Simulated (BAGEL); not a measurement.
# A workflow on SbH2 (SMILES [SbH2])

We compute a series of 9 runs (UHF/ANO-RCC-MB, UHF/ANO-RCC-VDZ, UHF/ANO-RCC-VDZP, UHF/ANO-RCC-VTZP) of SbH2. 

The results are computed with BAGEL 1.2.2.

**1. Starting point**

SbH2 has 3 atoms, charge 0, and is taken as a doublet. As SMILES, `[SbH2]`. The coordinates come from a PBE0-D4/def2-TZVP relaxation. The run starts from this shape.

Bond lengths: Sb1–H2 1.711 Å, Sb1–H3 1.711 Å. Angles: H2–Sb1–H3 90.3°.

**2. A structure relaxation at UHF/ANO-RCC-MB (DKH2, density fitting with AutoAux, property bond length) (run 1)**

input.json reads:

```json
{ "bagel" : [

{
  "title" : "molecule",
  "basis" : "ano-rcc-mb.json",
  "df_basis" : "ano-rcc-mb-autoaux.json",
  "angstrom" : true,
  "dkh" : true,
  "geometry" : [
    { "atom" : "Sb", "xyz" : [    0.659800,   -0.346300,    0.315700 ] },
    { "atom" : "H", "xyz" : [    0.046700,    1.244200,    0.163200 ] },
    { "atom" : "H", "xyz" : [   -0.717300,   -0.962700,   -0.492100 ] }
  ]
},
{
  "title" : "optimize",
  "redundant" : true,
  "maxiter" : 40,
  "method" : [
    {
      "title" : "uhf",
      "nopen" : 1
    }
  ]
}

]}
```

The basis set ANO-RCC-MB is read from a file made from the Basis Set Exchange's data (not shown).

Command:

```console
$ BAGEL_NUM_THREADS=1 BAGEL input.json > input.out
```

Standard output:

```text
* using 1 threads per process

  ===============================================================
  ===============================================================

  *** Geometry ***

  { "atom" : "Sb", "xyz" : [      1.246841,     -0.654412,      0.596587 ] },
  { "atom" : "H", "xyz" : [      0.088250,      2.351197,      0.308403 ] },
  { "atom" : "H", "xyz" : [     -1.355501,     -1.819239,     -0.929934 ] },

  Number of auxiliary basis functions:      442

  Since a DF basis is specified, we compute 2- and 3-index integrals:
    o Being stored without compression. Storage requirement is 0.003 GB

  Number of basis functions:       29
  Number of electrons      :       53

    * METHOD: MOLECULE                             0.15

[... 23 lines left out ...]
    * SCF iteration converged.
[... 3 lines left out ...]
    * Permanent dipole moment:
[... 4 lines left out ...]
  === Convergence status ===
[... 1 line left out ...]
                         Maximum     Tolerance   Converged?
[... 4 lines left out ...]
  *** Geometry optimization started ***
     iter         energy               grad rms       time

      1      -6477.57333833          0.01140458        2.05
      2      -6477.57393343          0.00928171        2.02
      3      -6477.57515032          0.00108923        1.98
      4      -6477.57516428          0.00029372        1.94
      5      -6477.57516563          0.00015712        1.93
      6      -6477.57516701          0.00000379        1.91
      7      -6477.57516701          0.00000036        1.85

  *** Geometry ***

  { "atom" : "Sb", "xyz" : [      1.248670,     -0.654414,      0.597568 ] },
  { "atom" : "H", "xyz" : [      0.052976,      2.447548,      0.300167 ] },
  { "atom" : "H", "xyz" : [     -1.413510,     -1.915478,     -0.971768 ] },

    * METHOD: OPTIMIZE                            13.68

  ===============================================================
```

Wall time 14 s (1 thread of Arm Neoverse V2, shared host); peak memory 0.12 GiB.

Steps, from the record of the run:

```
step  energy from the first frame kept (eV)  largest force (eV/Å)
   0                                 0.0000                1.1852
   1                                -0.0162                0.9667
   2                                -0.0493                0.1248
   3                                -0.0497                0.0370
   4                                -0.0497                0.0185
   5                                -0.0498                0.0004
   6                                -0.0498                0.0000
```

After the run. Bond lengths: Sb1–H2 1.766 Å, Sb1–H3 1.766 Å. Angles: H2–Sb1–H3 91.3°.

**3. A structure relaxation at UHF/ANO-RCC-VDZ (DKH2, density fitting with AutoAux, property bond length) (run 2)**

input.json reads:

```json
{ "bagel" : [

{
  "title" : "molecule",
  "basis" : "ano-rcc-vdz.json",
  "df_basis" : "ano-rcc-vdz-autoaux.json",
  "angstrom" : "true",
  "dkh" : "true",
  "geometry" : [
    { "atom" : "Sb", "xyz" : [       0.659800,      -0.346300,       0.315700 ] },
    { "atom" : "H", "xyz" : [       0.046700,       1.244200,       0.163200 ] },
    { "atom" : "H", "xyz" : [      -0.717300,      -0.962700,      -0.492100 ] }
  ]
},

{
  "title" : "optimize",
  "redundant" : "true",
  "maxiter" : 40,
  "method" : [
    {
      "title" : "uhf",
      "nopen" : 1
    }
  ]
}

]}
```

The basis set ANO-RCC-VDZ is read from a file made from the Basis Set Exchange's data (not shown).

Command:

```console
$ BAGEL_NUM_THREADS=1 BAGEL input.json > input.out
```

Standard output:

```text
* using 1 threads per process

  ===============================================================
  ===============================================================

  *** Geometry ***

  { "atom" : "Sb", "xyz" : [      1.246841,     -0.654412,      0.596587 ] },
  { "atom" : "H", "xyz" : [      0.088250,      2.351197,      0.308403 ] },
  { "atom" : "H", "xyz" : [     -1.355501,     -1.819239,     -0.929934 ] },

  Number of auxiliary basis functions:      442

  Since a DF basis is specified, we compute 2- and 3-index integrals:
    o Being stored without compression. Storage requirement is 0.004 GB

  Number of basis functions:       35
  Number of electrons      :       53

    * METHOD: MOLECULE                             0.16

[... 23 lines left out ...]
    * SCF iteration converged.
[... 3 lines left out ...]
    * Permanent dipole moment:
[... 4 lines left out ...]
  === Convergence status ===

                         Maximum     Tolerance   Converged?
  * Gradient            0.001388      0.000010           No
  * Displacement        0.004632      0.000040           No
  * Energy change   -6477.592380      0.000001           No

  *** Geometry optimization started ***
     iter         energy               grad rms       time

      1      -6477.59237964          0.00071246        2.25
      2      -6477.59239217          0.00058097        2.03
      3      -6477.59241672          0.00002241        2.10
      4      -6477.59241672          0.00001753        2.00
      5      -6477.59241673          0.00000139        2.01

  *** Geometry ***

  { "atom" : "Sb", "xyz" : [      1.246570,     -0.653461,      0.596546 ] },
  { "atom" : "H", "xyz" : [      0.085794,      2.357906,      0.307830 ] },
  { "atom" : "H", "xyz" : [     -1.339187,     -1.874453,     -0.927309 ] },

    * METHOD: OPTIMIZE                            10.39

  ===============================================================
```

It took 11 s on 1 thread of Arm Neoverse V2, shared host; peak memory 0.13 GiB.

Step by step:

```
step  energy from the first frame kept (eV)  largest force (eV/Å)
   0                                 0.0000                0.0778
   1                                -0.0003                0.0634
   2                                -0.0010                0.0024
   3                                -0.0010                0.0021
   4                                -0.0010                0.0002
```

After the run. Bond lengths: Sb1–H2 1.715 Å, Sb1–H3 1.715 Å. Angles: H2–Sb1–H3 91.3°.

Run 3 isn't shown in full; the table further down has it.

**4. A geometry optimisation at UHF/ANO-RCC-VTZP (DKH2, density fitting with AutoAux, property bond length) (run 4)**

input.json reads:

```json
{ "bagel": [

{
  "title": "molecule",
  "basis": "ano-rcc-vtzp.json",
  "df_basis": "ano-rcc-vtzp-autoaux.json",
  "angstrom": true,
  "dkh": true,
  "geometry": [
    { "atom": "Sb", "xyz": [    0.659800,   -0.346300,    0.315700 ] },
    { "atom": "H", "xyz": [    0.046700,    1.244200,    0.163200 ] },
    { "atom": "H", "xyz": [   -0.717300,   -0.962700,   -0.492100 ] }
  ]
},
{
  "title": "optimize",
  "opttype": "energy",
  "redundant": true,
  "maxiter": 40,
  "method": [
    { "title": "uhf", "charge": 0, "nopen": 1 }
  ]
}

]}
```

The basis set ANO-RCC-VTZP is read from a file made from the Basis Set Exchange's data (not shown).

Command:

```console
$ BAGEL_NUM_THREADS=1 BAGEL input.json > input.out
```

Standard output:

```text
* using 1 threads per process

  ===============================================================
  ===============================================================

  *** Geometry ***

  { "atom" : "Sb", "xyz" : [      1.246841,     -0.654412,      0.596587 ] },
  { "atom" : "H", "xyz" : [      0.088250,      2.351197,      0.308403 ] },
  { "atom" : "H", "xyz" : [     -1.355501,     -1.819239,     -0.929934 ] },

  Number of auxiliary basis functions:      730

  Since a DF basis is specified, we compute 2- and 3-index integrals:
    o Being stored without compression. Storage requirement is 0.054 GB

  Number of basis functions:       96
  Number of electrons      :       53

    * METHOD: MOLECULE                             0.74

[... 23 lines left out ...]
    * SCF iteration converged.
[... 3 lines left out ...]
    * Permanent dipole moment:
[... 4 lines left out ...]
  === Convergence status ===

                         Maximum     Tolerance   Converged?
  * Gradient            0.005434      0.000010           No
  * Displacement        0.005239      0.000040           No
  * Energy change   -6477.627673      0.000001           No

  *** Geometry optimization started ***
     iter         energy               grad rms       time

      1      -6477.62767338          0.00271742       11.90
      2      -6477.62771895          0.00231355       10.42
      3      -6477.62783175          0.00012949       10.93
      4      -6477.62783187          0.00010464        9.36
      5      -6477.62783215          0.00000038        9.91

  *** Geometry ***

  { "atom" : "Sb", "xyz" : [      1.245596,     -0.652218,      0.596162 ] },
  { "atom" : "H", "xyz" : [      0.094172,      2.335021,      0.309786 ] },
  { "atom" : "H", "xyz" : [     -1.297903,     -1.914971,     -0.909644 ] },

    * METHOD: OPTIMIZE                            52.53

  ===============================================================
```

Run time: 53 s. Hardware: 1 thread of Arm Neoverse V2, shared host; peak memory 0.4 GiB.

Step by step:

```
step  energy from the first frame kept (eV)  largest force (eV/Å)
   0                                 0.0000                0.3390
   1                                -0.0012                0.2882
   2                                -0.0043                0.0119
   3                                -0.0043                0.0097
   4                                -0.0043                0.0000
```

After the run. Bond lengths: Sb1–H2 1.701 Å, Sb1–H3 1.701 Å. Angles: H2–Sb1–H3 92.3°.

Runs 5 to 8 aren't shown in full; the table further down has their settings and results.

**5. The energy at UHF/ANO-RCC-VDZP (DKH2, density fitting with AutoAux, property dipole) (run 9)**

hf.json reads:

```json
{ "bagel": [

{
  "title": "molecule",
  "basis": "ano-rcc-vdzp.json",
  "df_basis": "ano-rcc-vdzp-autoaux.json",
  "angstrom": true,
  "dkh": true,
  "geometry": [
    { "atom": "Sb", "xyz": [    0.659800,   -0.346300,    0.315700 ] },
    { "atom": "H", "xyz": [    0.046700,    1.244200,    0.163200 ] },
    { "atom": "H", "xyz": [   -0.717300,   -0.962700,   -0.492100 ] }
  ]
},
{ "title": "uhf", "nopen": 1, "thresh": 1.0e-10 },
{ "title": "print", "file": "orbitals.molden", "orbitals": true }

]}
```

The basis set ANO-RCC-VDZP is read from a file made from the Basis Set Exchange's data (not shown).

Command:

```console
$ BAGEL_NUM_THREADS=1 BAGEL hf.json > hf.out
```

Standard output:

```text
* using 1 threads per process

  ===============================================================
  ===============================================================

  *** Geometry ***

  { "atom" : "Sb", "xyz" : [      1.246841,     -0.654412,      0.596587 ] },
  { "atom" : "H", "xyz" : [      0.088250,      2.351197,      0.308403 ] },
  { "atom" : "H", "xyz" : [     -1.355501,     -1.819239,     -0.929934 ] },

  Number of auxiliary basis functions:      612

  Since a DF basis is specified, we compute 2- and 3-index integrals:
    o Being stored without compression. Storage requirement is 0.014 GB

  Number of basis functions:       53
  Number of electrons      :       53

    * METHOD: MOLECULE                             0.38

  *** Open-shell HF ***

  === Nuclear Repulsion ===
    31.7574267376

      * DIIS with orbital gradients will be used.

  === UHF iteration (ano-rcc-vdzp.json) ===
      0      -6477.58747729          0.02121366           0.10
      1      -6477.61630755          0.00764685           0.10
      2      -6477.61970272          0.00298051           0.10
      3      -6477.62028483          0.00042573           0.10
      4      -6477.62037349          0.00005939           0.10
      5      -6477.62039041          0.00000922           0.10
      6      -6477.62039669          0.00000440           0.10
      7      -6477.62039965          0.00000231           0.10
      8      -6477.62040113          0.00000157           0.10
      9      -6477.62040174          0.00000070           0.10
     10      -6477.62040195          0.00000024           0.10
     11      -6477.62040197          0.00000005           0.10
     12      -6477.62040197          0.00000001           0.10
     13      -6477.62040197          0.00000000           0.10
     14      -6477.62040197          0.00000000           0.10
     15      -6477.62040197          0.00000000           0.10
     16      -6477.62040197          0.00000000           0.10
     17      -6477.62040197          0.00000000           0.10
    * SCF iteration converged.

    * S^2 (UHF) is 0.7612

    * Permanent dipole moment:
           (   -0.063504,     0.031070,    -0.030643) a.u.

    * METHOD: UHF                                  2.28

    * METHOD: PRINT                                0.01

  ===============================================================
```

It took 2.8 s on 1 thread of Arm Neoverse V2, shared host; peak memory 0.097 GiB.

**6. Overview of the runs**

```
run                                                                        level  opt kind  start hessian         coordinates   energy (Eh)  wall time
  1    UHF/ANO-RCC-MB (DKH2, density fitting with AutoAux, property bond length)    energy          model  redundant internal  -6477.575167       14 s
  2   UHF/ANO-RCC-VDZ (DKH2, density fitting with AutoAux, property bond length)    energy          model  redundant internal  -6477.592417       11 s
  3  UHF/ANO-RCC-VDZP (DKH2, density fitting with AutoAux, property bond length)    energy          model  redundant internal  -6477.620537       31 s
  4  UHF/ANO-RCC-VTZP (DKH2, density fitting with AutoAux, property bond length)    energy          model  redundant internal  -6477.627832       53 s
  5       UHF/ANO-RCC-VDZP (DKH2, density fitting with AutoAux, property dipole)         –              –                   –  -6477.620373      1.5 s
  6       UHF/ANO-RCC-VDZP (DKH2, density fitting with AutoAux, property dipole)         –              –                   –  -6477.620390      1.6 s
  7       UHF/ANO-RCC-VDZP (DKH2, density fitting with AutoAux, property dipole)         –              –                   –  -6477.620402        2 s
  8       UHF/ANO-RCC-VDZP (DKH2, density fitting with AutoAux, property dipole)         –              –                   –  -6477.620402      2.4 s
  9       UHF/ANO-RCC-VDZP (DKH2, density fitting with AutoAux, property dipole)         –              –                   –  -6477.620402      2.8 s
```

Convergence of the total energy of doublet SbH2 with the basis set, against the last point:

```
   basis set  from the last (mEh)  wall time
  ANO-RCC-MB              +52.665       14 s
 ANO-RCC-VDZ              +35.415       11 s
ANO-RCC-VDZP               +7.295       31 s
ANO-RCC-VTZP               +0.000       53 s
```

Convergence of the total energy of doublet SbH2 with the SCF convergence threshold, against the last point:

```
SCF convergence threshold  from the last (mEh)  wall time
                0.0001 Eh               +0.028      1.5 s
                 1e-05 Eh               +0.012      1.6 s
                 1e-06 Eh               +0.000        2 s
                 1e-08 Eh               +0.000      2.4 s
                 1e-10 Eh               +0.000      2.8 s
```

**7. Outcome**

| quantity | value |
| --- | --- |
| run 9, UHF/ANO-RCC-VDZP: total energy | -6477.62040 Eh |
| run 9, UHF/ANO-RCC-VDZP: dipole moment | 0.20 D |
| run 9, UHF/ANO-RCC-VDZP: ⟨S²⟩ | 0.761 |

In words: For the total energy of doublet SbH2 to stay within 10 mEh of the last point, ANO-RCC-VDZP is the least that serves (31 s against 53 s). For the total energy of doublet SbH2 to stay within 0.01 mEh of the last point, 1e-06 Eh is the least that serves (2 s against 2.8 s). In run 1 the basis is minimal, so dipoles, gaps and forces are rough. All runs together took 2 min, the longest 53 s.
